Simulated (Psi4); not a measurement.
# CH6GeO (SMILES C[O][GeH3]): a chain of runs, part 2 of 2

Psi4 1.11.

## (5) The doublet anion: a single-point energy at UCAM-B3LYP/def2-SVPD (density fitting) (run 4)

File ch6geo.xyz:

```xyz
9
CH6GeO
C     -0.478231     0.958740    -0.903930
O     -0.644147    -0.359761    -0.446394
Ge     0.410594    -1.012899     0.839301
H     -1.224641     1.147763    -1.687095
H      0.523921     1.122742    -1.337999
H     -0.631187     1.698329    -0.098178
H      1.868807    -0.957678     0.354994
H     -0.073569    -2.444694     1.052577
H      0.243474    -0.148220     2.099613
```

File job.py:

```python
import psi4

psi4.set_memory(1600000000)
psi4.set_num_threads(1)
psi4.set_output_file('run.log', False)

with open('ch6geo.xyz') as f:
    atoms = ''.join(f.readlines()[2:])
m = psi4.geometry('-1 2\n' + atoms + 'symmetry c1')

psi4.set_options({
    'basis': 'def2-SVPD',
    'reference': 'uks',
})

e_tot = psi4.energy('cam-b3lyp')
print(f'cam-b3lyp energy: {e_tot:.10f} Eh')
for k, v in sorted(psi4.core.scalar_variables().items()):
    print(f'{k:45s} {v:18.10f}')
```

Command:

```console
python job.py
```

run.log:

```text
[...]
  Running in c1 symmetry.
[...]
  Nuclear repulsion =  204.278343420320965
[...]
  Multiplicity = 2
[...]
  Nalpha       = 27
  Nbeta        = 26
[...]
    Number of basis functions: 129
[...]
   @DF-UKS iter   1: -2191.81157217341070   -1.79232e+00   1.99610e-02 DIIS/ADIIS
[...]
   @DF-UKS iter  29: -2193.60196141947426    2.53463e-08   3.68775e-07 DIIS
[...]
   @S^2 Observed:                7.515767970E-01
[...]
    Orbital Energies [Eh]
    ---------------------
    Alpha Occupied:
       1A   -398.584457     2A    -49.641532     3A    -44.177930
       4A    -44.177903     5A    -44.177782     6A    -19.014941
       7A    -10.136556     8A     -6.101732     9A     -4.277226
      10A     -4.276898    11A     -4.276771    12A     -1.106073
      13A     -1.100583    14A     -1.100489    15A     -1.097989
      16A     -1.097782    17A     -0.879985    18A     -0.576499
      19A     -0.447392    20A     -0.344738    21A     -0.344212
      22A     -0.324855    23A     -0.226916    24A     -0.224596
      25A     -0.185564    26A     -0.154880    27A      0.087770
    Alpha Virtual:
[...]
  @DF-UKS Final Energy: -2193.60196141947426
   => Energetics <=
    Nuclear Repulsion Energy =            204.2783434203209652
    One-Electron Energy =               -3469.1108359957161156
    Two-Electron Energy =                1144.8095851404393670
    DFT Exchange-Correlation Energy =     -73.5790539845188221
    Empirical Dispersion Energy =           0.0000000000000000
    VV10 Nonlocal Energy =                  0.0000000000000000
    Total Energy =                      -2193.6019614194742644
[...]
 Multipole Moments:
 ------------------------------------------------------------------------------------
     Multipole            Electronic (a.u.)      Nuclear  (a.u.)        Total (a.u.)
 ------------------------------------------------------------------------------------
 L = 1.  Multiply by 2.5417464519 to convert [e a0] to [Debye]
 Dipole X            :          2.6213734           -2.6684408           -0.0470674
 Dipole Y            :         -7.2987224            7.5025864            0.2038640
 Dipole Z            :          5.8300456           -5.9685792           -0.1385336
 Magnitude           :                                                    0.2509331
[...]
```

The script printed:

```text
cam-b3lyp energy: -2193.6019614195 Eh
CURRENT ENERGY                                  -2193.6019614195
CURRENT REFERENCE ENERGY                        -2193.6019614195
DD SOLVATION ENERGY                                 0.0000000000
DFT FUNCTIONAL TOTAL ENERGY                     -2193.6019614195
DFT TOTAL ENERGY                                -2193.6019614195
DFT VV10 ENERGY                                     0.0000000000
DFT XC ENERGY                                     -73.5790539845
GRID ELECTRONS ALPHA                               26.9999683155
GRID ELECTRONS BETA                                25.9999784143
GRID ELECTRONS TOTAL                               52.9999467298
NUCLEAR REPULSION ENERGY                          204.2783434203
ONE-ELECTRON ENERGY                             -3469.1108359957
PCM POLARIZATION ENERGY                             0.0000000000
PE ENERGY                                           0.0000000000
SCF ITERATION ENERGY                            -2193.6019614195
SCF ITERATIONS                                     29.0000000000
SCF TOTAL ENERGY                                -2193.6019614195
TWO-ELECTRON ENERGY                              1144.8095851404
XC GRID RADIAL POINTS                              75.0000000000
XC GRID SPHERICAL POINTS                          302.0000000000
XC GRID TOTAL POINTS                           195637.0000000000
```

Run time: 48 s. Hardware: 1 thread of AMD EPYC 7R43 (Zen 3), shared host; peak memory 1.1 GiB.

## (6) The doublet anion: a structure relaxation at UCAM-B3LYP/def2-SVPD (density fitting) (run 5)

File input.dat:

```
memory 1.6 GB

molecule mol {
  -1 2
  C     -0.478231     0.958740    -0.903930
  O     -0.644147    -0.359761    -0.446394
  Ge     0.410594    -1.012899     0.839301
  H     -1.224641     1.147763    -1.687095
  H      0.523921     1.122742    -1.337999
  H     -0.631187     1.698329    -0.098178
  H      1.868807    -0.957678     0.354994
  H     -0.073569    -2.444694     1.052577
  H      0.243474    -0.148220     2.099613
  symmetry c1
}

set reference uks
set geom_maxiter 50

e, wfn = optimize('cam-b3lyp/def2-SVPD', return_wfn=True)
print_variables()
```

Command:

```console
psi4 -i input.dat -o output.dat -n 1
```

output.dat:

```text
[...]
  Running in c1 symmetry.
[...]
  Nuclear repulsion =  204.278343420320965
[...]
  Multiplicity = 2
[...]
  Nalpha       = 27
  Nbeta        = 26
[...]
    Number of basis functions: 129
[...]
   @DF-UKS iter   1: -2191.81157217341070   -1.79232e+00   1.99610e-02 DIIS/ADIIS
[...]
   @DF-UKS iter   8: -2193.62760975625588   -2.00089e-11   6.71918e-09 DIIS
[...]
   @S^2 Observed:                7.548512437E-01
[...]
  @DF-UKS Final Energy: -2193.62760975625588
   => Energetics <=
    Nuclear Repulsion Energy =            187.9912069281998868
    One-Electron Energy =               -3437.9892417397009012
    Two-Electron Energy =                1129.9216041893416786
    DFT Exchange-Correlation Energy =     -73.5511791340962304
    Empirical Dispersion Energy =           0.0000000000000000
    VV10 Nonlocal Energy =                  0.0000000000000000
    Total Energy =                      -2193.6276097562554241
[...]
 Multipole Moments:
 ------------------------------------------------------------------------------------
     Multipole            Electronic (a.u.)      Nuclear  (a.u.)        Total (a.u.)
 ------------------------------------------------------------------------------------
 L = 1.  Multiply by 2.5417464519 to convert [e a0] to [Debye]
 Dipole X            :          4.1099088           -4.0701185            0.0397904
 Dipole Y            :         -5.5349956            6.0435663            0.5085707
 Dipole Z            :          6.3990819           -6.5981121           -0.1990302
 Magnitude           :                                                    0.5475769
[...]
  -Total Gradient:
     Atom            X                  Y                   Z
    ------   -----------------  -----------------  -----------------
       1        0.000049554815     0.000101618973    -0.000001207498
       2       -0.000026673183    -0.000053296760     0.000005670899
       3        0.000053947096     0.000031626100     0.000030532216
       4        0.000002892593     0.000019485849    -0.000006387287
       5       -0.000027976219    -0.000018039548    -0.000006499805
       6       -0.000018161925    -0.000022894688    -0.000017309790
       7       -0.000023448120    -0.000008544254    -0.000013272652
       8        0.000008671950    -0.000006900095     0.000009636362
       9       -0.000022779073    -0.000007423712    -0.000021406732
[...]
```

The script printed:

```text
Optimizer: Optimization complete!
```

It took 8.3 min on 1 thread of AMD EPYC 7R43 (Zen 3), shared host; peak memory 1.1 GiB.

Step by step:

```
step  energy from the first frame kept (eV)  largest force (eV/Å)
   0                                 0.0000                2.3276
   1                                -0.1756                1.6333
   2                                -0.2919                0.2999
   3                                -0.3067                0.2834
   4                                 0.2763                4.2816
   5                                -0.2942                2.0129
   6                                -0.3630                0.7257
   7                                -0.3863                1.8000
   8                                -0.5374                1.3466
   9                                -0.5372                1.1155
  10                                -0.6266                0.5806
  11                                -0.6410                0.9413
  12                                -0.6873                0.3820
  13                                -0.6788                0.3956
  14                                -0.6931                0.1834
  15                                -0.6977                0.0650
  16                                -0.6979                0.0230
  17                                -0.6979                0.0058
```

After the run. Bond lengths: C1–O2 1.379 Å, O2–Ge3 2.079 Å, C1–H4 1.110 Å, C1–H5 1.114 Å, C1–H6 1.114 Å, Ge3–H7 1.615 Å, Ge3–H8 1.565 Å, Ge3–H9 1.615 Å. Some angles: C1–O2–Ge3 118.3°, O2–C1–H4 110.4°, O2–C1–H5 113.6°, O2–C1–H6 113.6°, O2–Ge3–H7 129.0°, O2–Ge3–H8 86.0°, O2–Ge3–H9 129.0°, H4–C1–H5 106.5°, H4–C1–H6 106.5°, H5–C1–H6 105.7°.

## (7) Outcome

What follows sums up all 2 parts.

| quantity | value |
| --- | --- |
| run 1, CAM-B3LYP/def2-SVPD: total energy at the end | -2193.66340 Eh |
| run 1, CAM-B3LYP/def2-SVPD: dipole moment | 1.25 D |
| run 1, CAM-B3LYP/def2-SVPD: HOMO energy | -9.19 eV |
| run 1, CAM-B3LYP/def2-SVPD: LUMO energy | 0.94 eV |
| run 1, CAM-B3LYP/def2-SVPD: HOMO–LUMO gap | 10.13 eV |
| doublet cation, run 2: total energy | -2193.29112 Eh |
| doublet cation, run 2: HOMO energy (highest over α and β) | -16.57 eV |
| doublet cation, run 2: LUMO energy (lowest over α and β) | -11.11 eV |
| doublet cation, run 2: ⟨S²⟩ | 0.757 |
| doublet cation, run 3: total energy at the end | -2193.30670 Eh |
| doublet cation, run 3: HOMO energy (highest over α and β) | -16.56 eV |
| doublet cation, run 3: LUMO energy (lowest over α and β) | -10.06 eV |
| doublet cation, run 3: ⟨S²⟩ | 0.755 |
| doublet anion, run 4: total energy | -2193.60196 Eh |
| doublet anion, run 4: HOMO energy (highest over α and β) | 2.39 eV |
| doublet anion, run 4: LUMO energy (lowest over α and β) | 4.77 eV |
| doublet anion, run 4: ⟨S²⟩ | 0.752 |
| doublet anion, run 5: total energy at the end | -2193.62761 Eh |
| doublet anion, run 5: HOMO energy (highest over α and β) | 0.02 eV |
| doublet anion, run 5: LUMO energy (lowest over α and β) | 4.66 eV |
| doublet anion, run 5: ⟨S²⟩ | 0.755 |
| adiabatic electron affinity (to the doublet anion, no zero-point term) | -0.974 eV |
| adiabatic ionisation energy (to the doublet cation, no zero-point term) | 9.707 eV |

In words: The adiabatic electron affinity (to the doublet anion, no zero-point term) is −0.97 eV (−22.5 kcal/mol). A negative value puts this state of the anion above the relaxed parent: the electron is not bound at this level, and such a value depends on the basis. The adiabatic ionisation energy (to the doublet cation, no zero-point term) is 9.71 eV (224 kcal/mol). The optimisation (run 1, CAM-B3LYP/def2-SVPD) took 5 steps and changed the energy by -0.007 eV. The optimisation (doublet cation, run 3) took 7 steps and changed the energy by -0.424 eV. The HOMO (doublet anion, run 4) lies at positive energy, 2.39 eV; only total energies tell whether the electron is bound.
